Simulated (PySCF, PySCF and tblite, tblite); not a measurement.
# C₆H₁₀OSe: conformers and averaged spectra, part 3 of 4

PySCF and tblite. Atoms count from 0.

### Step 7. Shieldings, conformer 2: CAM-B3LYP/6-31G*

Job settings and geometry (Å):

```
{"job": {"xc": "CAM-B3LYP", "basis": "6-31G*", "kind": "nmr", "pop": false}, "charge": 0, "multiplicity": 1}
C      2.209201    -0.636480     0.663904
C      1.451113    -1.627410    -0.193929
Se    -0.491593    -1.608399     0.157950
C     -0.818251     0.228685    -0.525696
O     -0.572262     1.195578     0.435063
C     -1.623754     1.342837     1.364386
C     -1.816596     0.439686    -1.612362
C     -0.559756     0.533103    -1.955387
H      3.269305    -0.668209     0.416061
H      2.091046    -0.876886     1.718367
H      1.841241     0.374030     0.499709
H      1.762059    -2.654565     0.004342
H      1.569738    -1.417222    -1.258646
H     -1.273039     2.036016     2.125616
H     -1.863228     0.377033     1.826178
H     -2.521619     1.741923     0.880439
H     -2.846102     0.494707    -1.869765
H      0.183737     0.731889    -2.687887
```

The log of the run:

```text
coarse grid: 68312 points
cycle   1  E = -2710.8845684917  dE =  4.020e-01  |g| = 6.046e-01  |ddm| = 3.982e+00
cycle   2  E = -2710.8796041512  dE =  4.964e-03  |g| = 6.849e-01  |ddm| = 1.045e+00
cycle   3  E = -2710.9640766822  dE = -8.447e-02  |g| = 7.655e-02  |ddm| = 5.408e-01
cycle   4  E = -2710.9652560925  dE = -1.179e-03  |g| = 2.506e-02  |ddm| = 1.017e-01
cycle   5  E = -2710.9654027903  dE = -1.467e-04  |g| = 1.163e-02  |ddm| = 3.463e-02
cycle   6  E = -2710.9654311876  dE = -2.840e-05  |g| = 2.498e-03  |ddm| = 1.214e-02
cycle   7  E = -2710.9654328583  dE = -1.671e-06  |g| = 8.534e-04  |ddm| = 3.341e-03
final grid: 145256 points
cycle   8  E = -2710.9654282584  dE =  1.672e-09  |g| = 1.016e-03  |ddm| = 2.171e-03
cycle   9  E = -2710.9654280483  dE =  2.101e-07  |g| = 1.388e-03  |ddm| = 1.972e-03
cycle  10  E = -2710.9654285142  dE = -4.659e-07  |g| = 7.390e-05  |ddm| = 1.138e-03
cycle  11  E = -2710.9654285155  dE = -1.279e-09  |g| = 1.890e-05  |ddm| = 8.071e-05
cycle  12  E = -2710.9654285157  dE = -2.201e-10  |g| = 1.157e-05  |ddm| = 7.115e-05
converged SCF energy = -2710.9654285157

GIAO shielding tensors (ppm)
atom      isotropic    diamagn.    paramagn.     s11        s22        s33       span
  0 C      176.587     248.357     -71.771    159.458    175.546    194.757     35.299
  1 C      166.942     244.455     -77.513    152.409    166.404    182.015     29.606
  2 Se    1460.254    2998.828   -1538.575    868.995   1624.169   1887.598   1018.603
  3 C      123.141     247.809    -124.669     67.839     94.073    207.510    139.671
  4 O      251.921     395.170    -143.249    133.692    273.000    349.070    215.378
  5 C      144.709     244.788    -100.079    119.944    125.138    189.044     69.099
  6 C       66.073     263.158    -197.086    -53.709     63.613    188.315    242.024
  7 C       68.677     262.084    -193.407    -53.118     70.000    189.149    242.267
  8 H       31.076      30.016       1.061     25.933     28.390     38.906     12.974
  9 H       30.946      30.823       0.123     26.903     29.460     36.475      9.572
 10 H       30.231      31.900      -1.669     24.930     32.091     33.672      8.743
 11 H       29.996      29.610       0.386     23.921     28.127     37.940     14.019
 12 H       29.519      31.172      -1.653     24.353     28.575     35.628     11.275
 13 H       29.182      29.521      -0.339     24.841     27.216     35.490     10.649
 14 H       28.582      29.656      -1.074     24.485     28.312     32.947      8.462
 15 H       29.402      29.580      -0.178     25.284     27.314     35.607     10.323
 16 H       24.499      30.048      -5.549     22.106     25.244     26.148      4.041
 17 H       24.479      30.683      -6.203     21.477     25.375     26.587      5.110
```

Wall time 67 s (1 thread of AMD EPYC, shared host).

In short: HOMO -6.97 eV, LUMO 1.25 eV; dipole 1.62 D.

### Step 8. Shieldings, conformer 3: CAM-B3LYP/6-31G*

Job settings and geometry (Å):

```
{"job": {"xc": "CAM-B3LYP", "basis": "6-31G*", "kind": "nmr", "pop": false}, "charge": 0, "multiplicity": 1}
C      3.123968     0.566596    -0.267551
C      1.789467    -0.010876     0.157245
Se     0.399192     1.393945     0.265660
C     -1.103173     0.124462     0.536424
O     -1.302834    -0.661648    -0.585363
C     -2.058913    -0.022108    -1.592106
C     -2.214953     0.475862     1.463134
C     -1.376294    -0.432197     1.885596
H      3.466257     1.310697     0.449968
H      3.042233     1.042897    -1.242909
H      3.867572    -0.226300    -0.327978
H      1.849017    -0.468904     1.146181
H      1.415619    -0.742180    -0.560586
H     -1.603078     0.937542    -1.863045
H     -3.087608     0.150361    -1.258172
H     -2.055846    -0.685899    -2.453778
H     -3.088715     1.062109     1.612641
H     -1.070669    -1.133143     2.622981
```

The log of the run:

```text
coarse grid: 68312 points
cycle   1  E = -2710.8857081670  dE =  3.902e-01  |g| = 6.024e-01  |ddm| = 3.986e+00
cycle   2  E = -2710.8803949364  dE =  5.313e-03  |g| = 6.831e-01  |ddm| = 1.036e+00
cycle   3  E = -2710.9644993625  dE = -8.410e-02  |g| = 7.403e-02  |ddm| = 5.342e-01
cycle   4  E = -2710.9656083975  dE = -1.109e-03  |g| = 2.471e-02  |ddm| = 1.004e-01
cycle   5  E = -2710.9657521614  dE = -1.438e-04  |g| = 1.179e-02  |ddm| = 3.595e-02
cycle   6  E = -2710.9657819541  dE = -2.979e-05  |g| = 2.345e-03  |ddm| = 1.219e-02
cycle   7  E = -2710.9657834823  dE = -1.528e-06  |g| = 8.497e-04  |ddm| = 3.349e-03
final grid: 145256 points
cycle   8  E = -2710.9657480271  dE = -8.444e-09  |g| = 1.010e-03  |ddm| = 2.152e-03
cycle   9  E = -2710.9657478291  dE =  1.979e-07  |g| = 1.367e-03  |ddm| = 1.932e-03
cycle  10  E = -2710.9657482800  dE = -4.509e-07  |g| = 7.569e-05  |ddm| = 1.113e-03
cycle  11  E = -2710.9657482815  dE = -1.497e-09  |g| = 2.098e-05  |ddm| = 9.443e-05
cycle  12  E = -2710.9657482819  dE = -3.524e-10  |g| = 1.254e-05  |ddm| = 9.333e-05
converged SCF energy = -2710.9657482819

GIAO shielding tensors (ppm)
atom      isotropic    diamagn.    paramagn.     s11        s22        s33       span
  0 C      181.188     245.765     -64.578    169.997    176.886    196.680     26.682
  1 C      168.428     248.794     -80.367    140.612    180.140    184.532     43.920
  2 Se    1527.028    2999.815   -1472.787    906.494   1548.572   2126.020   1219.526
  3 C      125.049     247.577    -122.528     70.285     95.662    209.202    138.917
  4 O      265.615     395.042    -129.428    161.385    285.161    350.298    188.913
  5 C      144.950     244.864     -99.914    120.038    125.051    189.760     69.722
  6 C       69.725     263.705    -193.981    -47.741     67.097    189.818    237.559
  7 C       65.849     262.210    -196.361    -57.336     67.033    187.849    245.185
  8 H       31.108      29.387       1.721     26.300     29.648     37.374     11.074
  9 H       31.075      29.729       1.346     26.017     30.155     37.052     11.035
 10 H       30.997      28.879       2.118     26.084     28.329     38.577     12.493
 11 H       29.290      32.605      -3.316     22.982     29.367     35.520     12.538
 12 H       29.245      32.900      -3.655     22.892     30.477     34.367     11.474
 13 H       28.491      29.760      -1.269     24.306     28.390     32.778      8.472
 14 H       29.406      29.588      -0.182     25.297     27.315     35.607     10.310
 15 H       29.236      29.684      -0.448     24.979     27.227     35.501     10.523
 16 H       24.667      30.170      -5.503     22.492     25.232     26.278      3.786
 17 H       24.606      30.605      -5.999     21.658     25.763     26.397      4.739
```

It took 57 s on 1 thread of AMD EPYC, shared host.

In short: HOMO -6.95 eV, LUMO 1.25 eV; dipole 1.45 D.

### Step 9. Shieldings, conformer 4: CAM-B3LYP/6-31G*

Job settings and geometry (Å):

```
{"job": {"xc": "CAM-B3LYP", "basis": "6-31G*", "kind": "nmr", "pop": false}, "charge": 0, "multiplicity": 1}
C     -1.533320    -1.543827    -0.098601
C     -1.944581    -0.125656    -0.441820
Se    -0.609804     0.832932    -1.543916
C      0.721287     1.183768    -0.095244
O      2.004057     0.850194    -0.480180
C      2.255500    -0.538730    -0.492128
C      0.270908     1.134541     1.324914
C      0.510155     2.321364     0.828791
H     -1.395180    -2.129766    -1.004610
H     -2.305806    -2.017645     0.505413
H     -0.601690    -1.554812     0.463272
H     -2.087770     0.483517     0.454168
H     -2.861739    -0.113477    -1.030776
H      2.186277    -0.959811     0.517337
H      3.264801    -0.666785    -0.875743
H      1.546269    -1.053471    -1.150779
H      0.003515     0.528862     2.157426
H      0.568362     3.375120     0.950820
```

The log of the run:

```text
coarse grid: 68312 points
cycle   1  E = -2710.8823592060  dE =  4.017e-01  |g| = 6.087e-01  |ddm| = 3.987e+00
cycle   2  E = -2710.8751568482  dE =  7.202e-03  |g| = 6.976e-01  |ddm| = 1.080e+00
cycle   3  E = -2710.9637388551  dE = -8.858e-02  |g| = 7.812e-02  |ddm| = 5.671e-01
cycle   4  E = -2710.9649522587  dE = -1.213e-03  |g| = 2.524e-02  |ddm| = 9.834e-02
cycle   5  E = -2710.9650969539  dE = -1.447e-04  |g| = 1.197e-02  |ddm| = 3.525e-02
cycle   6  E = -2710.9651301868  dE = -3.323e-05  |g| = 2.564e-03  |ddm| = 1.323e-02
cycle   7  E = -2710.9651319675  dE = -1.781e-06  |g| = 8.177e-04  |ddm| = 3.577e-03
final grid: 145256 points
cycle   8  E = -2710.9651147181  dE = -7.337e-08  |g| = 8.802e-04  |ddm| = 2.009e-03
cycle   9  E = -2710.9651145993  dE =  1.188e-07  |g| = 1.131e-03  |ddm| = 1.587e-03
cycle  10  E = -2710.9651148992  dE = -2.999e-07  |g| = 8.794e-05  |ddm| = 9.199e-04
cycle  11  E = -2710.9651149011  dE = -1.889e-09  |g| = 1.996e-05  |ddm| = 9.836e-05
cycle  12  E = -2710.9651149013  dE = -2.556e-10  |g| = 1.250e-05  |ddm| = 7.520e-05
converged SCF energy = -2710.9651149013

GIAO shielding tensors (ppm)
atom      isotropic    diamagn.    paramagn.     s11        s22        s33       span
  0 C      175.545     248.508     -72.963    158.120    173.789    194.727     36.607
  1 C      167.764     244.936     -77.172    155.115    163.538    184.640     29.525
  2 Se    1540.712    2998.666   -1457.955   1207.122   1504.382   1910.631    703.509
  3 C      125.083     248.722    -123.639     63.800    101.188    210.261    146.462
  4 O      265.002     389.618    -124.617    163.014    282.426    349.565    186.552
  5 C      144.884     247.023    -102.139    119.426    127.026    188.199     68.773
  6 C       71.671     262.324    -190.653    -49.924     72.161    192.775    242.700
  7 C       70.542     263.299    -192.758    -54.300     80.401    185.524    239.824
  8 H       30.895      30.764       0.132     26.910     29.258     36.519      9.609
  9 H       31.089      30.219       0.870     26.063     28.127     39.077     13.014
 10 H       31.069      33.025      -1.957     26.583     32.024     34.598      8.014
 11 H       30.807      31.301      -0.494     26.254     29.601     36.566     10.312
 12 H       30.225      29.532       0.693     23.697     28.537     38.442     14.746
 13 H       29.500      30.852      -1.353     26.162     27.275     35.063      8.901
 14 H       29.163      29.373      -0.210     24.722     27.264     35.503     10.781
 15 H       28.371      30.398      -2.027     24.597     28.925     31.592      6.995
 16 H       24.459      31.754      -7.294     20.906     25.070     27.403      6.497
 17 H       24.994      29.876      -4.882     22.408     25.754     26.820      4.412
```

Wall time 58 s (1 thread of AMD EPYC, shared host).

Key values: HOMO -7.02 eV, LUMO 1.33 eV; dipole 2.87 D.

### Step 10. Shieldings, conformer 5: CAM-B3LYP/6-31G*

Job settings and geometry (Å):

```
{"job": {"xc": "CAM-B3LYP", "basis": "6-31G*", "kind": "nmr", "pop": false}, "charge": 0, "multiplicity": 1}
C      2.746854     0.256677    -0.279137
C      1.785971    -0.872846     0.029679
Se     0.309926    -1.003233    -1.275170
C     -0.902906     0.370153    -0.467127
O     -2.156052     0.285977    -1.037209
C     -2.954666    -0.755115    -0.512147
C     -0.381751     1.676396    -0.011361
C     -0.684686     0.821464     0.934812
H      2.232510     1.215529    -0.248502
H      3.178973     0.128074    -1.268830
H      3.552510     0.271851     0.453409
H      1.316237    -0.745158     1.007728
H      2.290045    -1.838865    -0.001943
H     -3.173479    -0.582793     0.547254
H     -2.453104    -1.722975    -0.625870
H     -3.878272    -0.753466    -1.086133
H     -0.057605     2.646383    -0.301759
H     -0.779264     0.608264     1.972730
```

The log of the run:

```text
coarse grid: 68312 points
cycle   1  E = -2710.8817420610  dE =  4.054e-01  |g| = 6.068e-01  |ddm| = 3.989e+00
cycle   2  E = -2710.8749050285  dE =  6.837e-03  |g| = 6.945e-01  |ddm| = 1.088e+00
cycle   3  E = -2710.9629568033  dE = -8.805e-02  |g| = 7.779e-02  |ddm| = 5.686e-01
cycle   4  E = -2710.9641531002  dE = -1.196e-03  |g| = 2.500e-02  |ddm| = 9.842e-02
cycle   5  E = -2710.9642984039  dE = -1.453e-04  |g| = 1.156e-02  |ddm| = 3.498e-02
cycle   6  E = -2710.9643292865  dE = -3.088e-05  |g| = 2.521e-03  |ddm| = 1.279e-02
cycle   7  E = -2710.9643310690  dE = -1.783e-06  |g| = 8.386e-04  |ddm| = 3.798e-03
final grid: 145256 points
cycle   8  E = -2710.9643101803  dE = -7.875e-08  |g| = 8.954e-04  |ddm| = 2.418e-03
cycle   9  E = -2710.9643100566  dE =  1.237e-07  |g| = 1.161e-03  |ddm| = 1.760e-03
cycle  10  E = -2710.9643103770  dE = -3.204e-07  |g| = 8.641e-05  |ddm| = 9.855e-04
cycle  11  E = -2710.9643103789  dE = -1.882e-09  |g| = 2.185e-05  |ddm| = 1.025e-04
cycle  12  E = -2710.9643103792  dE = -3.847e-10  |g| = 1.321e-05  |ddm| = 9.239e-05
converged SCF energy = -2710.9643103792

GIAO shielding tensors (ppm)
atom      isotropic    diamagn.    paramagn.     s11        s22        s33       span
  0 C      176.345     247.268     -70.923    157.729    172.898    198.407     40.677
  1 C      167.694     246.955     -79.261    154.245    162.370    186.467     32.222
  2 Se    1643.142    2999.272   -1356.131   1353.296   1482.199   2093.930    740.634
  3 C      124.913     248.918    -124.005     65.029     99.386    210.325    145.295
  4 O      270.779     389.772    -118.992    177.710    277.667    356.960    179.250
  5 C      143.981     244.260    -100.279    119.238    123.167    189.537     70.299
  6 C       66.982     263.242    -196.260    -56.381     70.810    186.518    242.899
  7 C       68.899     262.977    -194.079    -50.802     64.842    192.657    243.459
  8 H       31.671      31.509       0.162     25.998     33.606     35.409      9.411
  9 H       31.341      30.040       1.301     27.055     29.605     37.365     10.310
 10 H       31.555      29.576       1.979     26.261     28.428     39.975     13.714
 11 H       30.936      32.886      -1.949     25.541     30.803     36.465     10.923
 12 H       30.237      30.532      -0.296     23.604     28.968     38.138     14.534
 13 H       29.330      29.083       0.247     25.378     27.291     35.321      9.942
 14 H       28.507      29.010      -0.504     23.793     28.470     33.256      9.463
 15 H       29.127      28.356       0.771     24.835     26.968     35.576     10.741
 16 H       24.719      30.962      -6.243     21.507     25.026     27.623      6.117
 17 H       24.385      31.929      -7.544     21.279     24.295     27.582      6.304
```

Wall time 60 s (1 thread of AMD EPYC, shared host).

Key values: HOMO -6.93 eV, LUMO 1.22 eV; dipole 2.88 D.

### Step 11. Shieldings, conformer 6: CAM-B3LYP/6-31G*

Job settings and geometry (Å):

```
{"job": {"xc": "CAM-B3LYP", "basis": "6-31G*", "kind": "nmr", "pop": false}, "charge": 0, "multiplicity": 1}
C      2.980119    -0.507158     0.089312
C      1.572556    -0.064757     0.434374
Se     0.446466     0.079464    -1.194283
C     -1.209715     0.696614    -0.269860
O     -2.295038    -0.108379    -0.553313
C     -2.264451    -1.358711     0.101222
C     -1.420204     2.142802    -0.027472
C     -1.079138     1.436144     1.018717
H      3.448846     0.205025    -0.586516
H      2.966941    -1.481504    -0.395282
H      3.580271    -0.576213     0.994979
H      1.569006     0.924267     0.898483
H      1.085383    -0.780062     1.100225
H     -1.354055    -1.909434    -0.163183
H     -3.134541    -1.911149    -0.245505
H     -2.310803    -1.234693     1.188865
H     -1.700107     3.071755    -0.459999
H     -0.890295     1.382307     2.063755
```

The log of the run:

```text
coarse grid: 68312 points
cycle   1  E = -2710.8808341806  dE =  3.926e-01  |g| = 6.105e-01  |ddm| = 3.988e+00
cycle   2  E = -2710.8722180087  dE =  8.616e-03  |g| = 7.036e-01  |ddm| = 1.083e+00
cycle   3  E = -2710.9626671117  dE = -9.045e-02  |g| = 7.564e-02  |ddm| = 5.694e-01
cycle   4  E = -2710.9638088696  dE = -1.142e-03  |g| = 2.514e-02  |ddm| = 9.641e-02
cycle   5  E = -2710.9639523911  dE = -1.435e-04  |g| = 1.204e-02  |ddm| = 3.459e-02
cycle   6  E = -2710.9639859595  dE = -3.357e-05  |g| = 2.449e-03  |ddm| = 1.304e-02
cycle   7  E = -2710.9639876349  dE = -1.675e-06  |g| = 8.161e-04  |ddm| = 3.607e-03
final grid: 145256 points
cycle   8  E = -2710.9639467066  dE = -6.151e-08  |g| = 8.803e-04  |ddm| = 2.057e-03
cycle   9  E = -2710.9639465895  dE =  1.171e-07  |g| = 1.129e-03  |ddm| = 1.627e-03
cycle  10  E = -2710.9639468874  dE = -2.979e-07  |g| = 8.702e-05  |ddm| = 9.304e-04
cycle  11  E = -2710.9639468893  dE = -1.892e-09  |g| = 2.053e-05  |ddm| = 9.706e-05
cycle  12  E = -2710.9639468895  dE = -2.733e-10  |g| = 1.296e-05  |ddm| = 8.259e-05
converged SCF energy = -2710.9639468895

GIAO shielding tensors (ppm)
atom      isotropic    diamagn.    paramagn.     s11        s22        s33       span
  0 C      182.248     245.814     -63.566    172.847    176.903    196.994     24.147
  1 C      166.763     248.937     -82.174    140.298    178.600    181.391     41.092
  2 Se    1572.109    3000.102   -1427.993   1109.063   1509.570   2097.694    988.631
  3 C      124.546     249.521    -124.974     66.022     97.418    210.199    144.177
  4 O      258.581     389.690    -131.109    152.779    273.952    349.012    196.233
  5 C      145.117     246.521    -101.404    118.878    126.338    190.135     71.257
  6 C       69.146     262.864    -193.719    -55.725     77.010    186.153    241.878
  7 C       70.512     262.645    -192.134    -51.069     68.455    194.149    245.218
  8 H       31.233      29.536       1.697     26.272     29.797     37.630     11.358
  9 H       30.938      29.740       1.198     25.813     29.941     37.061     11.247
 10 H       31.080      28.955       2.125     26.061     28.530     38.651     12.590
 11 H       30.456      33.107      -2.651     24.597     30.986     35.786     11.189
 12 H       29.728      33.568      -3.840     23.668     30.241     35.274     11.607
 13 H       28.380      30.373      -1.994     24.306     28.895     31.938      7.633
 14 H       29.171      29.231      -0.060     24.788     27.218     35.505     10.717
 15 H       29.521      30.479      -0.957     26.072     27.306     35.185      9.112
 16 H       24.893      30.005      -5.112     22.235     25.791     26.653      4.418
 17 H       24.528      31.561      -7.033     21.129     25.080     27.375      6.247
```

Wall time 57 s (1 thread of AMD EPYC, shared host).

In short: HOMO -7.00 eV, LUMO 1.37 eV; dipole 2.90 D.

### Step 12. Shieldings, conformer 7: CAM-B3LYP/6-31G*

Job settings and geometry (Å):

```
{"job": {"xc": "CAM-B3LYP", "basis": "6-31G*", "kind": "nmr", "pop": false}, "charge": 0, "multiplicity": 1}
C      2.089675    -0.967221    -0.006514
C      1.872284     0.227963    -0.913168
Se     1.089352     1.783247     0.023510
C     -0.719137     1.051747     0.304844
O     -1.255326     0.695814    -0.933748
C     -1.798658    -0.599428    -1.016103
C     -1.576572     1.579741     1.400754
C     -1.099458     0.373625     1.570191
H      2.747727    -0.704734     0.819247
H      2.544545    -1.781522    -0.568997
H      1.146923    -1.320264     0.406703
H      1.196018     0.002023    -1.738464
H      2.817958     0.593532    -1.317153
H     -2.608048    -0.736891    -0.289509
H     -1.038254    -1.371217    -0.851907
H     -2.198054    -0.694769    -2.024027
H     -2.187562     2.381739     1.736529
H     -1.032173    -0.507068     2.163087
```

The log of the run:

```text
coarse grid: 68312 points
cycle   1  E = -2710.8779058604  dE =  4.025e-01  |g| = 6.152e-01  |ddm| = 3.988e+00
cycle   2  E = -2710.8706638930  dE =  7.242e-03  |g| = 7.049e-01  |ddm| = 1.128e+00
cycle   3  E = -2710.9608559529  dE = -9.019e-02  |g| = 7.895e-02  |ddm| = 5.941e-01
cycle   4  E = -2710.9620793784  dE = -1.223e-03  |g| = 2.514e-02  |ddm| = 9.882e-02
cycle   5  E = -2710.9622303433  dE = -1.510e-04  |g| = 1.082e-02  |ddm| = 3.605e-02
cycle   6  E = -2710.9622563857  dE = -2.604e-05  |g| = 2.267e-03  |ddm| = 1.225e-02
cycle   7  E = -2710.9622578149  dE = -1.429e-06  |g| = 8.990e-04  |ddm| = 3.514e-03
final grid: 145256 points
cycle   8  E = -2710.9622249749  dE = -3.160e-09  |g| = 1.054e-03  |ddm| = 2.420e-03
cycle   9  E = -2710.9622247750  dE =  1.999e-07  |g| = 1.397e-03  |ddm| = 2.042e-03
cycle  10  E = -2710.9622252500  dE = -4.750e-07  |g| = 7.992e-05  |ddm| = 1.187e-03
cycle  11  E = -2710.9622252517  dE = -1.698e-09  |g| = 1.944e-05  |ddm| = 1.032e-04
cycle  12  E = -2710.9622252520  dE = -2.537e-10  |g| = 1.193e-05  |ddm| = 7.043e-05
converged SCF energy = -2710.9622252520

GIAO shielding tensors (ppm)
atom      isotropic    diamagn.    paramagn.     s11        s22        s33       span
  0 C      175.684     248.190     -72.506    158.993    173.819    194.241     35.248
  1 C      167.137     244.760     -77.623    151.794    166.764    182.853     31.060
  2 Se    1421.221    2997.726   -1576.504    905.221   1512.135   1846.309    941.088
  3 C      128.454     246.799    -118.345     71.864     95.003    218.494    146.630
  4 O      281.042     393.343    -112.301    200.008    282.945    360.175    160.168
  5 C      144.614     246.648    -102.034    113.236    131.931    188.675     75.438
  6 C       73.776     263.513    -189.737    -49.793     75.151    195.970    245.763
  7 C       68.175     262.248    -194.073    -55.289     70.469    189.344    244.633
  8 H       30.812      30.520       0.292     27.007     28.964     36.466      9.458
  9 H       30.945      30.133       0.812     26.085     28.255     38.494     12.409
 10 H       30.639      32.863      -2.224     25.357     31.801     34.761      9.404
 11 H       29.182      31.040      -1.859     24.695     28.687     34.164      9.469
 12 H       30.119      29.317       0.802     23.598     28.710     38.048     14.450
 13 H       29.437      30.313      -0.876     25.512     27.096     35.704     10.192
 14 H       29.306      32.020      -2.714     24.256     29.099     34.562     10.305
 15 H       29.031      29.849      -0.818     24.982     26.682     35.428     10.446
 16 H       25.002      29.817      -4.814     22.619     25.826     26.562      3.943
 17 H       24.578      31.205      -6.628     21.695     25.945     26.094      4.399
```

Wall time 58 s (1 thread of AMD EPYC, shared host).

This run: HOMO -6.88 eV, LUMO 1.21 eV; dipole 2.96 D.

(Part 3 of 4 ends here.)
